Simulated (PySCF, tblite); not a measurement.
# C5H11NO: Lewis adducts, NMR shifts, part 2 of 3

tblite 0.8.0 and PySCF 2.14.0. Atoms count from 0. The steps go on from the part before.

## 8. Relaxing the molecule at PBE0-D3(BJ)/ma-def2-SVP

This step treats C5H12NO−, `CC[C@@H]([O-])N(C)C`.

What the job is given:

```
{"job": {"xc": "PBE0", "basis": "ma-def2-SVP", "d3": "d3bj", "grid": 1, "kind": "geom"}, "charge": -1, "multiplicity": 1}
C      2.656543     0.659811     0.229013
C      1.380393    -0.141275     0.430870
C      0.272469     0.359838    -0.566764
O      0.575451     0.244312    -1.807757
N     -0.984681    -0.458312    -0.135868
C     -1.742321     0.165299     0.907399
C     -1.802247    -0.787835    -1.270504
H      3.500158     0.237805     0.782593
H      2.886619     0.662103    -0.834481
H      2.512970     1.692668     0.548710
H      1.560735    -1.191795     0.197575
H      1.039170    -0.068905     1.467545
H     -2.248322     1.102534     0.587219
H     -1.091256     0.408223     1.748402
H     -2.519410    -0.524255     1.264455
H     -2.291274    -1.760213    -1.127932
H     -2.582459    -0.032179    -1.482247
H     -1.111304    -0.824006    -2.119005
H      0.020686     1.439242    -0.235752
```

What it wrote:

```text
step   0  E = -327.11978188  max force = 0.026055
step   1  E = -327.12270892  max force = 0.003767
step   2  E = -327.12296437  max force = 0.000918
step   3  E = -327.12306903  max force = 0.000586
step   4  E = -327.12308147  max force = 0.000301
optimisation converged
```

It took 69 s on 1 thread of Arm Neoverse V1, shared host; peak memory 0.78 GiB.

Relaxation path:

| step | energy from step 0 (eV) | largest force component (eV/Å) |
| --- | --- | --- |
| 0 | 0.0000 | 1.3398 |
| 1 | -0.0796 | 0.1937 |
| 2 | -0.0866 | 0.0472 |
| 3 | -0.0894 | 0.0301 |
| 4 | -0.0898 | 0.0155 |

Close pairs (by a distance rule), those that changed most:

| bond | before (Å) | after (Å) | change (Å) |
| --- | --- | --- | --- |
| C2–N4 | 1.561 | 1.532 | -0.029 |
| C2–O3 | 1.283 | 1.305 | +0.023 |
| C1–C2 | 1.573 | 1.555 | -0.018 |
| C6–H16 | 1.107 | 1.121 | +0.015 |
| C0–H9 | 1.091 | 1.105 | +0.014 |
| C0–H8 | 1.088 | 1.101 | +0.013 |
| C1–H11 | 1.094 | 1.107 | +0.013 |
| C1–H10 | 1.091 | 1.104 | +0.013 |

The end geometry stands in the next job.

| at the end point | value |
| --- | --- |
| point group (found at 0.08 Å tolerance) | C1 |
| rotational constants (GHz, main isotopes) | 4.491, 1.758, 1.366 |

## 9. Single point (C₅H₁₂NO−): wB97X-D3(BJ)/ma-def2-SVP

Geometry: PBE0-D3(BJ)/ma-def2-SVP.

What the job is given:

```
{"job": {"kind": "sp", "xc": "wB97X", "basis": "ma-def2-SVP", "d3": "d3bj", "grid": 2}, "charge": -1, "multiplicity": 1}
C      2.602572     0.860462     0.175840
C      1.399203    -0.035865     0.407534
C      0.248884     0.317888    -0.576416
O      0.596390     0.211752    -1.830066
N     -0.945015    -0.561474    -0.191942
C     -1.628943    -0.134675     0.988289
C     -1.850007    -0.730671    -1.289981
H      3.472960     0.573395     0.792437
H      2.879478     0.810993    -0.889065
H      2.360307     1.913899     0.405181
H      1.659444    -1.089364     0.204109
H      1.077608     0.028099     1.464645
H     -2.156877     0.847202     0.859534
H     -0.930492    -0.013569     1.830658
H     -2.391700    -0.875817     1.293862
H     -2.532443    -1.583131    -1.108444
H     -2.486202     0.173715    -1.475509
H     -1.250082    -0.900289    -2.196225
H     -0.093025     1.382227    -0.276632
```

What it wrote:

```text
coarse grid: 15024 points
cycle   1  E = -327.4087307289  dE =  8.390e-01  |g| = 9.141e-01  |ddm| = 4.684e+00
cycle   2  E = -327.1823802263  dE =  2.264e-01  |g| = 1.417e+00  |ddm| = 1.797e+01
cycle   3  E = -327.5973670916  dE = -4.150e-01  |g| = 1.059e-01  |ddm| = 1.597e+01
cycle   4  E = -327.5996499223  dE = -2.283e-03  |g| = 5.804e-02  |ddm| = 5.630e-01
cycle   5  E = -327.6004536600  dE = -8.037e-04  |g| = 1.146e-02  |ddm| = 2.699e-01
cycle   6  E = -327.6005016214  dE = -4.796e-05  |g| = 4.178e-03  |ddm| = 1.447e-01
cycle   7  E = -327.6005106056  dE = -8.984e-06  |g| = 1.122e-03  |ddm| = 6.866e-02
final grid: 142704 points
cycle   8  E = -327.6447012807  dE = -2.489e-05  |g| = 4.993e-03  |ddm| = 5.447e-02
cycle   9  E = -327.6447001924  dE =  1.088e-06  |g| = 5.855e-03  |ddm| = 3.339e-02
cycle  10  E = -327.6447065408  dE = -6.348e-06  |g| = 4.643e-04  |ddm| = 1.617e-02
cycle  11  E = -327.6447066053  dE = -6.458e-08  |g| = 2.227e-04  |ddm| = 3.630e-03
cycle  12  E = -327.6447066250  dE = -1.967e-08  |g| = 5.883e-05  |ddm| = 2.286e-03
cycle  13  E = -327.6447066269  dE = -1.916e-09  |g| = 2.768e-05  |ddm| = 7.211e-04
converged SCF energy = -327.6447066269
```

Wall time 12 s (1 thread of Arm Neoverse V1, shared host); peak memory 0.92 GiB.

## 10. Single point (C₅H₁₂NO−): wB97X-D3(BJ)/ma-def2-SVP in dichloromethane

Geometry: PBE0-D3(BJ)/ma-def2-SVP.

The job, as its differences from that of step 9:

```diff
@@ -1,2 +1,2 @@
-{"job": {"kind": "sp", "xc": "wB97X", "basis": "ma-def2-SVP", "d3": "d3bj", "grid": 2}, "charge": -1, "multiplicity": 1}
+{"job": {"kind": "sp", "xc": "wB97X", "basis": "ma-def2-SVP", "d3": "d3bj", "grid": 2, "solvent": "dichloromethane"}, "charge": -1, "multiplicity": 1}
 C      2.602572     0.860462     0.175840
```

What it wrote:

```text
final grid: 142704 points
cycle   1  E = -327.7322425394  dE = -4.288e-03  |g| = 4.440e-02  |ddm| = 1.678e+00
cycle   2  E = -327.7325993335  dE = -3.568e-04  |g| = 4.225e-02  |ddm| = 2.908e-01
cycle   3  E = -327.7329603154  dE = -3.610e-04  |g| = 7.071e-03  |ddm| = 1.184e-01
cycle   4  E = -327.7329895794  dE = -2.926e-05  |g| = 4.137e-03  |ddm| = 7.405e-02
cycle   5  E = -327.7329962047  dE = -6.625e-06  |g| = 9.170e-04  |ddm| = 3.045e-02
cycle   6  E = -327.7329966354  dE = -4.307e-07  |g| = 3.613e-04  |ddm| = 6.454e-03
cycle   7  E = -327.7329967075  dE = -7.208e-08  |g| = 1.302e-04  |ddm| = 2.267e-03
cycle   8  E = -327.7329967227  dE = -1.524e-08  |g| = 3.249e-05  |ddm| = 1.498e-03
cycle   9  E = -327.7329967237  dE = -1.027e-09  |g| = 1.499e-05  |ddm| = 5.381e-04
converged SCF energy = -327.7329967237
```

Run time: 13 s. Hardware: 1 thread of Arm Neoverse V1, shared host; peak memory 1.1 GiB.

## 11. Single point (C5H11NO): wB97X-D3(BJ)/ma-def2-SVP in dichloromethane

Geometry: PBE0-D3(BJ)/ma-def2-SVP.

What the job is given:

```
{"job": {"kind": "sp", "xc": "wB97X", "basis": "ma-def2-SVP", "d3": "d3bj", "grid": 2, "solvent": "dichloromethane"}, "charge": 0, "multiplicity": 1}
C      2.684714     0.460906     0.188922
C      1.246119     0.232051     0.610697
C      0.311928     0.086970    -0.581013
O      0.738988     0.140543    -1.722915
N     -1.020142    -0.100206    -0.319165
C     -1.577520    -0.295156     0.994486
C     -1.923346    -0.315584    -1.423643
H      3.335791     0.549815     1.071120
H      3.050044    -0.367052    -0.434350
H      2.780121     1.377954    -0.409155
H      1.166282    -0.673242     1.237325
H      0.894963     1.064994     1.244140
H     -2.542864     0.230882     1.068442
H     -0.923130     0.105342     1.775452
H     -1.761530    -1.364681     1.210253
H     -2.268072    -1.364757    -1.460234
H     -2.808068     0.334687    -1.326829
H     -1.399783    -0.084611    -2.358079
```

What it wrote:

```text
final grid: 137336 points
cycle   1  E = -327.0713995353  dE = -1.388e-03  |g| = 3.644e-02  |ddm| = 3.959e-01
cycle   2  E = -327.0714125692  dE = -1.303e-05  |g| = 4.139e-02  |ddm| = 9.200e-02
cycle   3  E = -327.0717349892  dE = -3.224e-04  |g| = 5.027e-03  |ddm| = 5.258e-02
cycle   4  E = -327.0717488756  dE = -1.389e-05  |g| = 1.692e-03  |ddm| = 1.884e-02
cycle   5  E = -327.0717505264  dE = -1.651e-06  |g| = 6.126e-04  |ddm| = 6.083e-03
cycle   6  E = -327.0717507052  dE = -1.788e-07  |g| = 1.896e-04  |ddm| = 2.108e-03
cycle   7  E = -327.0717507272  dE = -2.199e-08  |g| = 1.012e-04  |ddm| = 1.022e-03
cycle   8  E = -327.0717507310  dE = -3.876e-09  |g| = 1.534e-05  |ddm| = 3.827e-04
converged SCF energy = -327.0717507310
```

It took 11 s on 1 thread of Arm Neoverse V1, shared host; peak memory 1.1 GiB.

## 12. Relaxing the molecule with GFN2-xTB

This step treats C6H14NO−, `CC[C@@](C)([O-])N(C)C`.

What the job is given:

```
{"job": {"kind": "relax", "xc": "GFN2-xTB", "basis": "xTB"}, "charge": -1, "multiplicity": 1}
C      2.701000     0.454800     0.183600
C      1.235400     0.240700     0.587700
C      0.329400     0.079400    -0.577800
O      0.736500     0.155200    -1.743500
N     -1.023400    -0.104000    -0.307800
C     -1.588500    -0.296900     0.985700
C     -1.922900    -0.309800    -1.434600
H      3.347200     0.558800     1.076100
H      3.059100    -0.373900    -0.435600
H      2.770800     1.375300    -0.403900
H      1.159400    -0.677200     1.230500
H      0.886500     1.058300     1.244000
H     -2.554000     0.233200     1.085000
H     -0.915700     0.103400     1.766600
H     -1.769000    -1.347800     1.210800
H     -2.274400    -1.362800    -1.439200
H     -2.806900     0.340900    -1.323800
H     -1.403300    -0.096000    -2.361600
C     -0.030700     1.565000    -0.831300
H      0.736900     2.021000    -1.505500
H     -1.036800     1.657900    -1.312700
H     -0.044100     2.130300     0.116800
```

What it wrote:

```text
step      E/eV     max force
  0    -733.24358   14.020
  1    -736.09946    5.734
  2    -736.98993    3.075
  3    -737.56664    1.630
  4    -737.77141    1.842
  5    -737.97566    1.626
  6    -738.12935    0.922
  7    -738.20368    0.521
  8    -738.24688    0.501
  9    -738.26728    0.381
 10    -738.27992    0.227
 11    -738.28956    0.214
 12    -738.29902    0.225
 13    -738.30969    0.256
 14    -738.32045    0.258
 15    -738.32951    0.229
 16    -738.33658    0.186
 17    -738.34279    0.165
 18    -738.34976    0.216
 19    -738.35740    0.243
 20    -738.36510    0.212
 21    -738.37333    0.206
 22    -738.38274    0.265
 23    -738.39369    0.296
 24    -738.40618    0.283
 25    -738.41926    0.312
 26    -738.43250    0.308
 27    -738.44592    0.281
 28    -738.45993    0.297
 29    -738.47575    0.322
 30    -738.49206    0.245
 31    -738.50460    0.202
 32    -738.51203    0.208
 33    -738.51822    0.247
 34    -738.52409    0.194
 35    -738.53179    0.160
 36    -738.53517    0.129
 37    -738.53962    0.109
 38    -738.54226    0.117
 39    -738.54518    0.100
 40    -738.54754    0.100
 41    -738.54983    0.108
 42    -738.55202    0.124
 43    -738.55457    0.125
 44    -738.55753    0.119
 45    -738.56046    0.116
 46    -738.56275    0.092
 47    -738.56445    0.098
 48    -738.56602    0.085
 49    -738.56759    0.082
 50    -738.56895    0.071
 51    -738.56989    0.083
 52    -738.57065    0.085
 53    -738.57155    0.089
 54    -738.57254    0.081
 55    -738.57340    0.060
 56    -738.57413    0.062
 57    -738.57486    0.065
 58    -738.57565    0.073
 59    -738.57639    0.066
 60    -738.57698    0.059
 61    -738.57747    0.055
 62    -738.57794    0.044
 63    -738.57839    0.044
 64    -738.57880    0.036
 65    -738.57915    0.042
 66    -738.57949    0.044
 67    -738.57983    0.037
 68    -738.58018    0.044
 69    -738.58050    0.049
 70    -738.58081    0.048
 71    -738.58112    0.055
 72    -738.58151    0.057
 73    -738.58203    0.054
 74    -738.58267    0.063
 75    -738.58323    0.044
 76    -738.58359    0.039
 77    -738.58384    0.035
 78    -738.58414    0.051
 79    -738.58450    0.052
 80    -738.58486    0.049
 81    -738.58514    0.050
 82    -738.58541    0.040
 83    -738.58573    0.039
 84    -738.58613    0.042
 85    -738.58640    0.033
 86    -738.58660    0.028
 87    -738.58674    0.026
 88    -738.58689    0.028
 89    -738.58704    0.028
 90    -738.58716    0.028
 91    -738.58726    0.026
 92    -738.58734    0.019
 93    -738.58741    0.017
 94    -738.58747    0.018
 95    -738.58753    0.018
 96    -738.58760    0.019
 97    -738.58767    0.019
 98    -738.58778    0.033
 99    -738.58793    0.043
100    -738.58812    0.043
101    -738.58827    0.025
102    -738.58836    0.025
103    -738.58844    0.024
104    -738.58852    0.027
105    -738.58862    0.025
106    -738.58870    0.021
107    -738.58877    0.019
108    -738.58883    0.020
109    -738.58891    0.022
110    -738.58897    0.015
111    -738.58902    0.015
112    -738.58905    0.015
113    -738.58911    0.022
114    -738.58918    0.025
115    -738.58924    0.018
116    -738.58930    0.015
117    -738.58935    0.016
118    -738.58943    0.025
119    -738.58953    0.029
120    -738.58964    0.023
121    -738.58974    0.022
122    -738.58983    0.017
123    -738.58990    0.018
124    -738.58995    0.014
125    -738.58998    0.011
126    -738.58999    0.011
127    -738.59002    0.013
128    -738.59005    0.014
129    -738.59006    0.009
```

Along the way: (not every step is listed)

| step | energy from step 0 (eV) | largest force (eV/Å) |
| --- | --- | --- |
| 0 | 0.0000 | 14.0196 |
| 1 | -2.8559 | 5.7343 |
| 2 | -3.7464 | 3.0750 |
| 3 | -4.3231 | 1.6296 |
| 4 | -4.5278 | 1.8422 |
| 5 | -4.7321 | 1.6259 |
| 6 | -4.8858 | 0.9218 |
| 7 | -4.9601 | 0.5214 |
| 8 | -5.0033 | 0.5005 |
| 19 | -5.1138 | 0.2426 |
| 30 | -5.2485 | 0.2451 |
| 41 | -5.3063 | 0.1077 |
| 52 | -5.3271 | 0.0846 |
| 63 | -5.3348 | 0.0437 |
| 74 | -5.3391 | 0.0634 |
| 85 | -5.3428 | 0.0334 |
| 96 | -5.3440 | 0.0191 |
| 107 | -5.3452 | 0.0191 |
| 118 | -5.3459 | 0.0246 |
| 124 | -5.3464 | 0.0137 |
| 125 | -5.3464 | 0.0112 |
| 126 | -5.3464 | 0.0106 |
| 127 | -5.3464 | 0.0135 |
| 128 | -5.3465 | 0.0136 |
| 129 | -5.3465 | 0.0086 |

Distances of close pairs at the start and the end, largest changes first:

| bond | before (Å) | after (Å) | change (Å) |
| --- | --- | --- | --- |
| C2–N4 | 1.392 | 1.556 | +0.165 |
| C1–C2 | 1.485 | 1.585 | +0.100 |
| C2–O3 | 1.237 | 1.291 | +0.054 |
| C1–H10 | 1.123 | 1.091 | -0.032 |
| C18–H19 | 1.119 | 1.088 | -0.031 |
| C18–H20 | 1.119 | 1.089 | -0.030 |
| C2–C18 | 1.549 | 1.578 | +0.028 |
| N4–C6 | 1.456 | 1.434 | -0.022 |

The end geometry stands in the next job.

## 13. Harmonic vibrations with GFN2-xTB

What the job is given:

```
{"job": {"kind": "ir", "xc": "GFN2-xTB", "basis": "xTB"}, "charge": -1, "multiplicity": 1}
C      2.716060     0.509660     0.085812
C      1.324194     0.075491     0.517971
C      0.287825     0.342480    -0.650920
O      0.703085    -0.058352    -1.806112
N     -0.966916    -0.460219    -0.200251
C     -1.738560     0.031118     0.901798
C     -1.798110    -0.805895    -1.316959
H      3.497003     0.065762     0.708638
H      2.843101     0.187865    -0.947005
H      2.817666     1.594067     0.125347
H      1.317229    -1.001359     0.694360
H      1.035230     0.582235     1.443190
H     -2.391097     0.894615     0.650814
H     -1.088834     0.321289     1.725938
H     -2.399320    -0.772407     1.261296
H     -2.317312    -1.756266    -1.134083
H     -2.563246    -0.038375    -1.553943
H     -1.111387    -0.905845    -2.161466
C     -0.083944     1.875716    -0.621230
H      0.758663     2.432910    -1.025724
H     -0.942861     2.046776    -1.268624
H     -0.306225     2.244397     0.380595
```

What it wrote:

```text
mode    cm-1     km/mol
  1      65.8      1.63
  2      84.2      4.06
  3     183.7      8.06
  4     190.5      0.15
  5     217.3      2.85
  6     248.9      0.98
  7     255.1      1.20
  8     280.9      5.25
  9     308.7     11.36
 10     343.5      0.83
 11     366.6     11.76
 12     395.0      4.19
 13     455.4      6.29
 14     499.6      7.41
 15     524.9     13.49
 16     678.4     51.26
 17     767.7    113.62
 18     786.3     20.85
 19     882.3     64.28
 20     964.9    108.92
 21     995.9     36.48
 22    1022.5     26.31
 23    1033.8     26.79
 24    1042.4     93.04
 25    1090.9     62.79
 26    1092.6      9.03
 27    1100.0     15.18
 28    1144.4     23.06
 29    1216.6     32.94
 30    1223.9     29.23
 31    1247.0      7.83
 32    1280.4     36.28
 33    1303.1    196.85
 34    1343.0      0.42
 35    1369.3     33.42
 36    1387.4     95.52
 37    1410.9     11.55
 38    1471.1      4.62
 39    1483.3      4.14
 40    1494.6      5.39
 41    1499.2      1.15
 42    1501.9      6.90
 43    1505.5     18.31
 44    1513.0      7.32
 45    1522.6      3.81
 46    1526.5      2.24
 47    2691.3    101.79
 48    2719.0    279.39
 49    2846.5    112.52
 50    2869.2    247.37
 51    2914.5     89.22
 52    2940.7    134.65
 53    2945.9     14.42
 54    2962.0    121.42
 55    2977.0     63.35
 56    2994.8     75.30
 57    2999.4     92.09
 58    3003.6    101.17
 59    3006.6     25.16
 60    3016.0     81.39
ZPE 497.694  H(298)-E 527.488  G(298)-E 408.472 kJ/mol  S 399.18 J/(mol K)
```

The strongest bands and the atoms that carry them (share of the mass-weighted mode):

| cm⁻¹ | km/mol | atoms |
| --- | --- | --- |
| 768 | 113.6 | C2 40 %, H20 13 %, C18 12 % |
| 965 | 108.9 | C5 24 %, C6 24 %, N4 22 %, H17 15 % |
| 1303 | 196.8 | C2 36 %, O3 19 %, H11 11 % |
| 2719 | 279.4 | H16 84 % |
| 2846 | 112.5 | H14 85 % |
| 2869 | 247.4 | H15 86 % |
| 2941 | 134.7 | H7 89 % |
| 2962 | 121.4 | H21 90 % |

## 14. Relaxing the molecule at PBE0-D3(BJ)/ma-def2-SVP

This step treats C6H14NO−, `CC[C@@](C)([O-])N(C)C`.

The job, as its differences from that of step 13:

```diff
@@ -1,2 +1,2 @@
-{"job": {"kind": "ir", "xc": "GFN2-xTB", "basis": "xTB"}, "charge": -1, "multiplicity": 1}
+{"job": {"xc": "PBE0", "basis": "ma-def2-SVP", "d3": "d3bj", "grid": 1, "kind": "geom"}, "charge": -1, "multiplicity": 1}
 C      2.716060     0.509660     0.085812
```

What it wrote:

```text
step   0  E = -366.36151256  max force = 0.023600
step   1  E = -366.36467281  max force = 0.003158
step   2  E = -366.36483390  max force = 0.000646
step   3  E = -366.36485627  max force = 0.000226
step   4  E = -366.36485694  max force = 0.000168
optimisation converged
```

Wall time 1.8 min (1 thread of Arm Neoverse V1, shared host); peak memory 0.98 GiB.

The steps of the relaxation:

| step | energy from step 0 (eV) | largest force component (eV/Å) |
| --- | --- | --- |
| 0 | 0.0000 | 1.2136 |
| 1 | -0.0860 | 0.1624 |
| 2 | -0.0904 | 0.0332 |
| 3 | -0.0910 | 0.0116 |
| 4 | -0.0910 | 0.0086 |

Distances of close pairs at the start and the end, largest changes first:

| bond | before (Å) | after (Å) | change (Å) |
| --- | --- | --- | --- |
| C2–O3 | 1.291 | 1.312 | +0.021 |
| C1–C2 | 1.585 | 1.565 | -0.020 |
| C18–H21 | 1.090 | 1.107 | +0.016 |
| C2–C18 | 1.578 | 1.564 | -0.014 |
| C0–H9 | 1.090 | 1.104 | +0.014 |
| C1–H11 | 1.094 | 1.107 | +0.013 |
| C18–H20 | 1.089 | 1.102 | +0.013 |
| C18–H19 | 1.088 | 1.101 | +0.013 |

The next job starts from the end point, and lists it.

| at the end point | value |
| --- | --- |
| point group (found at 0.08 Å tolerance) | C1 |
| rotational constants (GHz, main isotopes) | 3.081, 1.474, 1.329 |

## 15. Single point (C₆H₁₄NO−): wB97X-D3(BJ)/ma-def2-SVP

Geometry: PBE0-D3(BJ)/ma-def2-SVP.

What the job is given:

```
{"job": {"kind": "sp", "xc": "wB97X", "basis": "ma-def2-SVP", "d3": "d3bj", "grid": 2}, "charge": -1, "multiplicity": 1}
C      2.713413     0.571037     0.066460
C      1.350724     0.007497     0.432491
C      0.273353     0.311888    -0.660833
O      0.657999    -0.089415    -1.849797
N     -0.986461    -0.456501    -0.193946
C     -1.672926     0.004555     0.970756
C     -1.884303    -0.748997    -1.267305
H      3.512756     0.192606     0.728091
H      2.936490     0.284026    -0.973684
H      2.733923     1.673165     0.122060
H      1.402303    -1.093081     0.478298
H      1.051984     0.362872     1.437550
H     -2.307774     0.912937     0.799102
H     -0.966804     0.248506     1.779132
H     -2.353620    -0.779970     1.359467
H     -2.516906    -1.627062    -1.027407
H     -2.582082     0.094617    -1.512020
H     -1.267626    -0.954160    -2.156287
C     -0.068089     1.837733    -0.655225
H      0.800433     2.391220    -1.043966
H     -0.905360     2.011536    -1.350983
H     -0.337030     2.255647     0.333482
```

What it wrote:

```text
coarse grid: 17344 points
cycle   1  E = -366.7069683513  dE =  9.611e-01  |g| = 9.356e-01  |ddm| = 5.821e+00
cycle   2  E = -366.4484886026  dE =  2.585e-01  |g| = 1.472e+00  |ddm| = 1.016e+02
cycle   3  E = -366.9042403342  dE = -4.558e-01  |g| = 1.228e-01  |ddm| = 9.699e+01
cycle   4  E = -366.9074012957  dE = -3.161e-03  |g| = 6.157e-02  |ddm| = 1.758e+00
cycle   5  E = -366.9083345268  dE = -9.332e-04  |g| = 1.204e-02  |ddm| = 1.019e+00
cycle   6  E = -366.9083893067  dE = -5.478e-05  |g| = 4.920e-03  |ddm| = 4.194e-01
cycle   7  E = -366.9084015119  dE = -1.221e-05  |g| = 1.158e-03  |ddm| = 1.933e-01
cycle   8  E = -366.9084033750  dE = -1.863e-06  |g| = 3.956e-04  |ddm| = 9.947e-02
final grid: 164656 points
cycle   9  E = -366.9579702605  dE = -3.387e-05  |g| = 5.235e-03  |ddm| = 9.786e-02
cycle  10  E = -366.9579691493  dE =  1.111e-06  |g| = 6.116e-03  |ddm| = 4.534e-02
cycle  11  E = -366.9579760263  dE = -6.877e-06  |g| = 4.865e-04  |ddm| = 2.105e-02
cycle  12  E = -366.9579760849  dE = -5.853e-08  |g| = 2.245e-04  |ddm| = 3.793e-03
cycle  13  E = -366.9579761005  dE = -1.565e-08  |g| = 4.534e-05  |ddm| = 1.798e-03
cycle  14  E = -366.9579761015  dE = -9.535e-10  |g| = 2.245e-05  |ddm| = 5.769e-04
converged SCF energy = -366.9579761015
```

Run time: 19 s. Hardware: 1 thread of Arm Neoverse V1, shared host; peak memory 1 GiB.

## 16. Single point (C6H14NO−): wB97X-D3(BJ)/ma-def2-SVP in dichloromethane

Geometry: PBE0-D3(BJ)/ma-def2-SVP.

The job, as its differences from that of step 15:

```diff
@@ -1,2 +1,2 @@
-{"job": {"kind": "sp", "xc": "wB97X", "basis": "ma-def2-SVP", "d3": "d3bj", "grid": 2}, "charge": -1, "multiplicity": 1}
+{"job": {"kind": "sp", "xc": "wB97X", "basis": "ma-def2-SVP", "d3": "d3bj", "grid": 2, "solvent": "dichloromethane"}, "charge": -1, "multiplicity": 1}
 C      2.713413     0.571037     0.066460
```

What it wrote:

```text
final grid: 164656 points
cycle   1  E = -367.0428573952  dE = -4.333e-03  |g| = 4.446e-02  |ddm| = 1.953e+00
cycle   2  E = -367.0431953877  dE = -3.380e-04  |g| = 4.339e-02  |ddm| = 2.637e-01
cycle   3  E = -367.0435704578  dE = -3.751e-04  |g| = 6.705e-03  |ddm| = 1.189e-01
cycle   4  E = -367.0435973497  dE = -2.689e-05  |g| = 4.059e-03  |ddm| = 5.533e-02
cycle   5  E = -367.0436034108  dE = -6.061e-06  |g| = 9.762e-04  |ddm| = 2.431e-02
cycle   6  E = -367.0436038276  dE = -4.167e-07  |g| = 3.168e-04  |ddm| = 5.927e-03
cycle   7  E = -367.0436038762  dE = -4.865e-08  |g| = 1.281e-04  |ddm| = 2.836e-03
cycle   8  E = -367.0436038864  dE = -1.020e-08  |g| = 2.812e-05  |ddm| = 1.576e-03
cycle   9  E = -367.0436038871  dE = -6.503e-10  |g| = 1.261e-05  |ddm| = 3.092e-04
converged SCF energy = -367.0436038871
```

It took 20 s on 1 thread of Arm Neoverse V1, shared host; peak memory 1.3 GiB.

(Part 2 of 3 ends here.)
